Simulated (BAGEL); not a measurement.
# C2H5SSi (SMILES CC([SiH2])=S): UHF/cc-pVDZ (density fitting with qzvpp-jkfit)

Aim: the energy change on altering one bond length of C2H5SSi at UHF/cc-pVDZ (density fitting with qzvpp-jkfit), from 2 runs. 

The calculation is run with BAGEL 1.2.2.

4 further runs of the same task are left out: 4 that didn't finish. Runs told in other sessions of the task aren't counted.

### 1 Starting point

The species is C2H5SSi (9 atoms), meant as a doublet with charge 0. As SMILES, `CC([SiH2])=S`. The shape is that of a GFN2-xTB optimisation.

Bond lengths: C1–C2 1.499 Å, C2–Si3 1.810 Å, C2–S4 1.686 Å, C1–H5 1.091 Å, C1–H6 1.090 Å, C1–H7 1.089 Å, Si3–H8 1.447 Å, Si3–H9 1.457 Å. Some angles: C1–C2–Si3 124.0°, C1–C2–S4 119.5°, Si3–C2–S4 116.4°, C2–C1–H5 109.9°, C2–C1–H6 109.9°, C2–C1–H7 111.8°, C2–Si3–H8 119.9°, C2–Si3–H9 121.8°, H5–C1–H6 107.1°, H5–C1–H7 108.9°.

### 2 A single-point energy at UHF/cc-pVDZ (density fitting with qzvpp-jkfit)

Contents of hf.json:

```json
{ "bagel" : [

{
  "title" : "molecule",
  "basis" : "cc-pvdz.json",
  "df_basis" : "qzvpp-jkfit",
  "angstrom" : "true",
  "geometry" : [
    { "atom" : "C", "xyz" : [    0.004330,    1.210560,   -0.513680 ] },
    { "atom" : "C", "xyz" : [   -0.392140,   -0.218610,   -0.298840 ] },
    { "atom" : "Si", "xyz" : [    0.368050,   -1.306340,    0.931750 ] },
    { "atom" : "S", "xyz" : [   -1.615490,   -0.892790,   -1.243720 ] },
    { "atom" : "H", "xyz" : [    0.390390,    1.340510,   -1.525350 ] },
    { "atom" : "H", "xyz" : [   -0.868850,    1.855960,   -0.418990 ] },
    { "atom" : "H", "xyz" : [    0.763420,    1.530540,    0.198030 ] },
    { "atom" : "H", "xyz" : [   -0.076970,   -2.678200,    1.053800 ] },
    { "atom" : "H", "xyz" : [    1.427260,   -0.841640,    1.817000 ] }
  ]
},
{ "title" : "uhf", "nopen" : 1 },
{ "title" : "print", "file" : "orbitals.molden", "orbitals" : "true" }

]}
```

The basis set cc-pVDZ is read from a file made from the Basis Set Exchange's data (not shown).

Started as:

```console
$ BAGEL_NUM_THREADS=1 BAGEL hf.json > hf.out
```

What it wrote:

```text
* using 1 threads per process

  ===============================================================
  ===============================================================

  *** Geometry ***

  { "atom" : "C", "xyz" : [      0.008183,      2.287627,     -0.970715 ] },
  { "atom" : "C", "xyz" : [     -0.741037,     -0.413113,     -0.564726 ] },
  { "atom" : "Si", "xyz" : [      0.695514,     -2.468625,      1.760752 ] },
  { "atom" : "S", "xyz" : [     -3.052834,     -1.687129,     -2.350290 ] },
  { "atom" : "H", "xyz" : [      0.737730,      2.533197,     -2.882494 ] },
  { "atom" : "H", "xyz" : [     -1.641889,      3.507256,     -0.791776 ] },
  { "atom" : "H", "xyz" : [      1.442655,      2.892301,      0.374222 ] },
  { "atom" : "H", "xyz" : [     -0.145452,     -5.061065,      1.991393 ] },
  { "atom" : "H", "xyz" : [      2.697131,     -1.590469,      3.433632 ] },

  Number of auxiliary basis functions:      496

  Since a DF basis is specified, we compute 2- and 3-index integrals:
    o Being stored without compression. Storage requirement is 0.031 GB

  Number of basis functions:       89
  Number of electrons      :       47

    * METHOD: MOLECULE                             0.27

  *** Open-shell HF ***

  === Nuclear Repulsion ===
   189.1970795440

      * DIIS with orbital gradients will be used.

  === UHF iteration (cc-pvdz.json) ===
      0       -764.92797163          0.02182078           0.15
      1       -765.02147586          0.01073480           0.15
      2       -765.03672069          0.00674570           0.15
      3       -765.04474919          0.00139398           0.15
      4       -765.04734927          0.00072445           0.15
      5       -765.04871236          0.00050896           0.15
      6       -765.05117389          0.00039279           0.15
      7       -765.05275875          0.00024247           0.15
      8       -765.05295336          0.00013066           0.15
      9       -765.05302079          0.00005712           0.15
     10       -765.05302474          0.00002914           0.15
     11       -765.05302668          0.00001134           0.15
     12       -765.05302726          0.00000430           0.15
     13       -765.05302744          0.00000278           0.15
     14       -765.05302753          0.00000157           0.15
     15       -765.05302756          0.00000103           0.15
     16       -765.05302756          0.00000066           0.15
     17       -765.05302757          0.00000036           0.16
     18       -765.05302757          0.00000021           0.19
     19       -765.05302757          0.00000016           0.19
     20       -765.05302757          0.00000014           0.16
     21       -765.05302757          0.00000011           0.16
     22       -765.05302757          0.00000007           0.16
     23       -765.05302757          0.00000004           0.16
     24       -765.05302757          0.00000003           0.16
     25       -765.05302757          0.00000003           0.16
     26       -765.05302757          0.00000002           0.15
     27       -765.05302757          0.00000001           0.15
     28       -765.05302757          0.00000001           0.15
    * SCF iteration converged.

    * S^2 (UHF) is 1.0277

    * Permanent dipole moment:
           (   -0.628476,    -0.299209,    -0.499706) a.u.

    * METHOD: UHF                                  4.68

    * METHOD: PRINT                                0.02

  ===============================================================
```

Wall time 5.1 s (1 thread of Arm Neoverse V1, shared host); peak memory 0.13 GiB.

### 3 The distorted shape at the same level

Contents of calc.json:

```json
{ "bagel" : [

{
  "title" : "molecule",
  "basis" : "cc-pvdz.json",
  "df_basis" : "qzvpp-jkfit",
  "angstrom" : true,
  "geometry" : [
    { "atom" : "C", "xyz" : [    0.371332,    1.412813,   -0.230218 ] },
    { "atom" : "C", "xyz" : [   -0.025138,   -0.016357,   -0.015378 ] },
    { "atom" : "Si", "xyz" : [    0.735052,   -1.104087,    1.215212 ] },
    { "atom" : "S", "xyz" : [   -1.615490,   -0.892790,   -1.243720 ] },
    { "atom" : "H", "xyz" : [    0.757392,    1.542763,   -1.241888 ] },
    { "atom" : "H", "xyz" : [   -0.501848,    2.058213,   -0.135528 ] },
    { "atom" : "H", "xyz" : [    1.130422,    1.732793,    0.481492 ] },
    { "atom" : "H", "xyz" : [    0.290032,   -2.475947,    1.337262 ] },
    { "atom" : "H", "xyz" : [    1.794262,   -0.639387,    2.100462 ] }
  ]
},
{
  "title" : "uhf",
  "nopen" : 1
},
{
  "title" : "print",
  "file" : "orbitals.molden",
  "orbitals" : true
}

]}
```

The basis set cc-pVDZ is read from a file made from the Basis Set Exchange's data (not shown).

Started as:

```console
$ BAGEL_NUM_THREADS=1 BAGEL calc.json > calc.out
```

What it wrote:

```text
* using 1 threads per process

  ===============================================================
  ===============================================================

  *** Geometry ***

  { "atom" : "C", "xyz" : [      0.701716,      2.669830,     -0.435049 ] },
  { "atom" : "C", "xyz" : [     -0.047504,     -0.030910,     -0.029060 ] },
  { "atom" : "Si", "xyz" : [      1.389047,     -2.086422,      2.296418 ] },
  { "atom" : "S", "xyz" : [     -3.052834,     -1.687129,     -2.350290 ] },
  { "atom" : "H", "xyz" : [      1.431263,      2.915400,     -2.346828 ] },
  { "atom" : "H", "xyz" : [     -0.948355,      3.889459,     -0.256111 ] },
  { "atom" : "H", "xyz" : [      2.136188,      3.274504,      0.909888 ] },
  { "atom" : "H", "xyz" : [      0.548081,     -4.678862,      2.527059 ] },
  { "atom" : "H", "xyz" : [      3.390664,     -1.208266,      3.969298 ] },

  Number of auxiliary basis functions:      496

  Since a DF basis is specified, we compute 2- and 3-index integrals:
    o Being stored without compression. Storage requirement is 0.031 GB

  Number of basis functions:       89
  Number of electrons      :       47

    * METHOD: MOLECULE                             0.27

  *** Open-shell HF ***

  === Nuclear Repulsion ===
   173.2343147874

      * DIIS with orbital gradients will be used.

  === UHF iteration (cc-pvdz.json) ===
      0       -764.85507408          0.02051374           0.15
      1       -764.94890819          0.00865246           0.16
      2       -764.96389880          0.00572085           0.15
      3       -764.97072854          0.00200366           0.15
      4       -764.97554992          0.00165616           0.15
      5       -764.97874750          0.00125748           0.15
      6       -764.98618214          0.00081132           0.16
      7       -764.98651467          0.00043337           0.15
      8       -764.98809252          0.00019604           0.15
      9       -764.98910334          0.00020824           0.15
     10       -764.98899933          0.00020869           0.16
     11       -764.98835526          0.00020683           0.16
     12       -764.98922530          0.00020520           0.16
     13       -764.98938877          0.00020563           0.16
     14       -764.98863179          0.00020505           0.16
     15       -764.98777355          0.00021128           0.16
     16       -764.99122843          0.00022274           0.16
     17       -764.99112947          0.00022198           0.16
     18       -764.98421043          0.00027070           0.16
     19       -764.98988408          0.00026140           0.15
     20       -764.98190703          0.00025352           0.15
     21       -764.99378858          0.00012866           0.15
     22       -764.98957317          0.00015416           0.15
     23       -764.98884530          0.00015157           0.15
     24       -764.99365755          0.00012042           0.15
     25       -764.99605144          0.00013050           0.15
     26       -764.99557406          0.00009158           0.15
     27       -764.99603442          0.00011182           0.15
     28       -764.99604786          0.00010817           0.15
     29       -764.99557264          0.00009468           0.15
     30       -764.99578474          0.00009113           0.15
     31       -764.99622995          0.00006907           0.15
     32       -764.99643572          0.00004332           0.15
     33       -764.99662774          0.00002706           0.14
     34       -764.99667622          0.00001691           0.15
     35       -764.99669469          0.00000723           0.15
     36       -764.99669401          0.00000312           0.14
     37       -764.99669478          0.00000115           0.15
     38       -764.99669485          0.00000077           0.15
     39       -764.99669489          0.00000050           0.15
     40       -764.99669489          0.00000043           0.15
     41       -764.99669489          0.00000037           0.15
     42       -764.99669489          0.00000031           0.15
     43       -764.99669489          0.00000029           0.15
     44       -764.99669490          0.00000028           0.15
     45       -764.99669490          0.00000024           0.15
     46       -764.99669490          0.00000018           0.15
     47       -764.99669490          0.00000013           0.15
     48       -764.99669490          0.00000009           0.15
     49       -764.99669490          0.00000006           0.15
     50       -764.99669490          0.00000004           0.15
     51       -764.99669490          0.00000003           0.15
     52       -764.99669490          0.00000002           0.15
     53       -764.99669490          0.00000001           0.15
     54       -764.99669490          0.00000001           0.16
    * SCF iteration converged.

    * S^2 (UHF) is 1.4637

    * Permanent dipole moment:
           (   -0.574548,    -0.340466,    -0.431708) a.u.

    * METHOD: UHF                                  8.55

    * METHOD: PRINT                                0.02

  ===============================================================
```

It took 9 s on 1 thread of Arm Neoverse V1, shared host; peak memory 0.13 GiB.

### 4 Results

Level: UHF/cc-pVDZ (density fitting with qzvpp-jkfit).

| quantity | value |
| --- | --- |
| first shape: total energy | -765.05303 Eh |
| first shape: dipole moment | 2.18 D |
| first shape: ⟨S²⟩ | 1.028 |
| distorted shape: total energy | -764.99669 Eh |
| distorted shape: dipole moment | 2.02 D |
| distorted shape: ⟨S²⟩ | 1.464 |
| energy change with the C2–S4 bond stretched from 1.686 to 2.192 Å | 1.533 eV |

In words: With the C2–S4 bond stretched from 1.686 to 2.192 Å the energy rises by 1.53 eV (35 kcal/mol). The first shape isn't relaxed at this level, so the change isn't measured from a minimum. ⟨S²⟩ (first shape) is 1.03 where a pure doublet has 0.75: the reference is spin-contaminated. ⟨S²⟩ (distorted shape) is 1.46 where a pure doublet has 0.75: the reference is spin-contaminated.
